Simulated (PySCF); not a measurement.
# SnIClF2 (SMILES [F][Sn]([F])([Cl])[I]): levels of theory compared

Wanted: a comparison of 6 runs (HF/STO-3G, HF/def2-SVP, CAM-B3LYP/STO-3G, B3LYP/def2-SVP, B2PLYP/def2-TZVP, MP2/def2-TZVP) of SnIClF2. The job is set up through a Python script.

The calculation is run with PySCF 2.14.0.

### Step 1. The system as given

SnIClF2: 5 atoms, total charge 0, spin state singlet. SMILES: `[F][Sn]([F])([Cl])[I]`. The coordinates come from a PBE0-D4/def2-TZVP relaxation.

Bond lengths: F1–Sn2 1.893 Å, Sn2–F3 1.893 Å, Sn2–Cl4 2.281 Å, Sn2–I5 2.616 Å. Angles: F1–Sn2–F3 104.1°, F1–Sn2–Cl4 107.5°, F1–Sn2–I5 110.7°, F3–Sn2–Cl4 107.5°, F3–Sn2–I5 110.7°, Cl4–Sn2–I5 115.6°.

### Step 2. Energy and forces at HF/STO-3G (run 1)

File input.py:

```python
# [F][Sn]([F])([Cl])[I]
from pyscf import gto, scf

system = gto.Mole()
system.atom = '''
F       -0.010600      -0.364600       1.889200
Sn       0.029400      -0.071300       0.019700
F        1.539000      -1.049300      -0.569500
Cl      -1.821700      -1.062800      -0.870800
I        0.313800       2.474500      -0.510000
'''
system.spin = 0
system.basis = 'sto-3g'
system.max_memory = 1860
system.charge = 0
system.verbose = 4
system.build()

mf = scf.RHF(system)
mf.conv_tol = 1e-10
mf.kernel()
if not mf.converged:
    mf = mf.newton().run(mf.mo_coeff, mf.mo_occ)

etot = mf.e_tot
print('E(%s) = %.9f' % ('HF', etot))
grad = mf.nuc_grad_method().kernel()
mf.analyze()
```

Command:

```console
$ OMP_NUM_THREADS=1 python input.py
```

Log:

```text
PySCF version 2.14.0

[... 81 lines left out ...]
MO #3   energy= -177.176770834696  occ= 2
[... 13 lines left out ...]
MO #17  energy= -26.7243164484269  occ= 2
[... 13 lines left out ...]
MO #31  energy= -18.3257670559627  occ= 2
[... 13 lines left out ...]
MO #45  energy= -1.98043211468779  occ= 2
[... 13 lines left out ...]
MO #59  energy= -0.496108862523185 occ= 2
[... 13 lines left out ...]
MO #73  energy= 0.368008990288116  occ= 0
[... 81 lines left out ...]
Dipole moment(X, Y, Z, Debye):  1.07745,  0.33241,  0.58628
```

Wall time 12 s (1 thread of Intel Xeon at 2.70GHz, shared host); peak memory 0.15 GiB.

### Step 3. Energy and gradient at HF/def2-SVP (core potential) (run 2)

File input.py:

```python
# [F][Sn]([F])([Cl])[I]
import pyscf.grad
from pyscf import gto

molecule = gto.M(
    atom=[
    ('F', (-0.010600, -0.364600, 1.889200)),
    ('Sn', (0.029400, -0.071300, 0.019700)),
    ('F', (1.539000, -1.049300, -0.569500)),
    ('Cl', (-1.821700, -1.062800, -0.870800)),
    ('I', (0.313800, 2.474500, -0.510000)),
],
    basis='def2-svp',
    verbose=4,
    ecp={'Sn': 'def2-svp', 'I': 'def2-svp'},
    max_memory=1860,
)

calc0 = molecule.RHF()
calc0.conv_tol = 1e-10
calc0.kernel()
if not calc0.converged:
    calc0 = calc0.newton().run(calc0.mo_coeff, calc0.mo_occ)

etot = calc0.e_tot
print('E(%s) = %.9f' % ('HF', etot))
grad = calc0.Gradients().kernel()
calc0.analyze()
```

Command:

```console
$ OMP_NUM_THREADS=1 python input.py
```

Log:

```text
PySCF version 2.14.0

[... 98 lines left out ...]
MO #8   energy= -7.7837662460605   occ= 2
[... 17 lines left out ...]
MO #26  energy= -1.43298263567769  occ= 2
[... 17 lines left out ...]
MO #44  energy= 0.122864962700756  occ= 0
[... 17 lines left out ...]
MO #62  energy= 0.767092177778504  occ= 0
[... 17 lines left out ...]
MO #80  energy= 2.02694442872889   occ= 0
[... 17 lines left out ...]
MO #98  energy= 56.5225793204394   occ= 0
[... 106 lines left out ...]
Dipole moment(X, Y, Z, Debye): -0.85435,  2.42867, -1.21505
```

Wall time 23 s (1 thread of Intel Xeon at 2.70GHz, shared host); peak memory 0.21 GiB.

### Step 4. Energy and forces at CAM-B3LYP/STO-3G (run 3)

File mol.xyz:

```xyz
5
ClF2ISn
F     -0.010600    -0.364600     1.889200
Sn     0.029400    -0.071300     0.019700
F      1.539000    -1.049300    -0.569500
Cl    -1.821700    -1.062800    -0.870800
I      0.313800     2.474500    -0.510000
```

File input.py:

```python
# [F][Sn]([F])([Cl])[I]
import pyscf.grad
from pyscf import gto, dft

system = gto.Mole()
system.atom = 'mol.xyz'
system.verbose = 4
system.basis = 'sto-3g'
system.max_memory = 1860
system.spin = 0
system.charge = 0
system.build()

calc0 = dft.RKS(system)
calc0.xc = 'cam-b3lyp'
calc0.conv_tol = 1e-10
calc0.grids.level = 5
calc0.kernel()
if not calc0.converged:
    calc0 = calc0.newton().run(calc0.mo_coeff, calc0.mo_occ)

e_final = calc0.e_tot
print('Final energy', e_final)
grad = calc0.Gradients().kernel()
calc0.analyze()
```

Command:

```console
$ OMP_NUM_THREADS=1 python input.py
```

Log:

```text
PySCF version 2.14.0

[... 94 lines left out ...]
MO #3   energy= -172.494804020479  occ= 2
[... 13 lines left out ...]
MO #17  energy= -25.0683335845733  occ= 2
[... 13 lines left out ...]
MO #31  energy= -17.1644097955764  occ= 2
[... 13 lines left out ...]
MO #45  energy= -1.64923271572962  occ= 2
[... 13 lines left out ...]
MO #59  energy= -0.384133786633675 occ= 2
[... 13 lines left out ...]
MO #73  energy= 0.237465803504689  occ= 0
[... 81 lines left out ...]
Dipole moment(X, Y, Z, Debye):  1.39652, -0.15905,  0.92421
```

Run time: 66 s. Hardware: 1 thread of Intel Xeon at 2.70GHz, shared host; peak memory 0.72 GiB.

Runs 4 to 5 aren't shown in full; the table further down has their settings and results.

### Step 5. Energy and forces at MP2/def2-TZVP (core potential) (run 6)

File run.py:

```python
# [F][Sn]([F])([Cl])[I]
from pyscf import gto, scf, mp

molecule = gto.M(
    atom=[
    ('F', (-0.010600, -0.364600, 1.889200)),
    ('Sn', (0.029400, -0.071300, 0.019700)),
    ('F', (1.539000, -1.049300, -0.569500)),
    ('Cl', (-1.821700, -1.062800, -0.870800)),
    ('I', (0.313800, 2.474500, -0.510000)),
],
    verbose=4,
    ecp={'Sn': 'def2-svp', 'I': 'def2-svp'},
    max_memory=1860,
    spin=0,
    charge=0,
    basis='def2-tzvp',
)

calc0 = scf.RHF(molecule)
calc0.conv_tol = 1e-10
calc0.kernel()
if not calc0.converged:
    calc0 = calc0.newton().run(calc0.mo_coeff, calc0.mo_occ)

pt = mp.MP2(calc0, frozen=15).run()
energy = pt.e_tot
print('Final energy', energy)
grad = pt.nuc_grad_method().kernel()
dip = calc0.dip_moment()
pop, q = calc0.mulliken_pop()
```

Command:

```console
$ OMP_NUM_THREADS=1 python run.py
```

Log:

```text
PySCF version 2.14.0

[... 65 lines left out ...]
converged SCF energy = -1168.65358456484
[... 8 lines left out ...]
Final energy -1170.1406618984133
[... 8 lines left out ...]
Dipole moment(X, Y, Z, Debye): -0.79844,  2.47474, -1.19265
[... 205 lines left out ...]
charge of    4I =     -0.19780
```

It took 7.3 min on 1 thread of Intel Xeon at 2.70GHz, shared host; peak memory 3.4 GiB.

### Step 6. The series

| run | level | core potential | integration grid | task | energy (Eh) | dipole moment (D) of the reference | HOMO energy (eV) | LUMO energy (eV) | wall time |
| --- | --- | --- | --- | --- | --- | --- | --- | --- | --- |
| 1 | HF/STO-3G | – | – | gradient | -13464.807875 | 1.27 | -8.52 | 5.47 | 12 s |
| 2 | HF/def2-SVP (core potential) | def2-svp | – | gradient | -1168.207108 | 2.85 | -11.52 | 0.27 | 23 s |
| 3 | CAM-B3LYP/STO-3G | – | 5 | gradient | -13470.606253 | 1.68 | -7.04 | 2.69 | 66 s |
| 4 | B3LYP/def2-SVP (core potential) | def2-svp | 5 | gradient | -1171.886456 | 2.51 | -8.49 | -3.54 | 65 s |
| 5 | B2PLYP/def2-TZVP (core potential) | def2-svp | 5 | energy | -1171.551234 | 2.84 | -9.83 | -2.14 | 3 min |
| 6 | MP2/def2-TZVP (core potential) | def2-svp | – | gradient | -1170.140662 | 2.86 | -11.50 | 0.24 | 7.3 min |

### Step 7. Results

| quantity | value |
| --- | --- |
| run 6: total energy | -1170.14066 Eh |
| run 6: dipole moment (Hartree–Fock density) | 2.86 D |
| run 6: HOMO energy (Hartree–Fock orbitals) | -11.50 eV |
| run 6: LUMO energy (Hartree–Fock orbitals) | 0.24 eV |
| run 6: HOMO–LUMO gap (Hartree–Fock orbitals) | 11.74 eV |
| run 6: correlation energy (15 core orbitals frozen) | -1487.1 mEh |
| run 6: largest force on an atom | 0.360 eV/Å |

Among the runs that give it from their own density at one geometry, the dipole moment runs from 1.27 D (HF/STO-3G) to 2.85 D (HF/def2-SVP). The two ends differ in basis and treatment of relativity. Among the like runs compared (one geometry, species and surroundings), the HOMO–LUMO gap runs from 4.94 eV (B3LYP/def2-SVP) to 13.99 eV (HF/STO-3G). The two ends differ in method and basis and treatment of relativity. Totals of different functionals can't be ranked against each other. Some runs of one species differ in core potentials or relativity; totals across that change don't compare. In runs 1, 3 the basis is minimal, so dipoles, gaps and forces are rough. In runs 1, 3 relativity is left out where basis or elements ask for it. All runs together took 13 min, the longest 7.3 min.
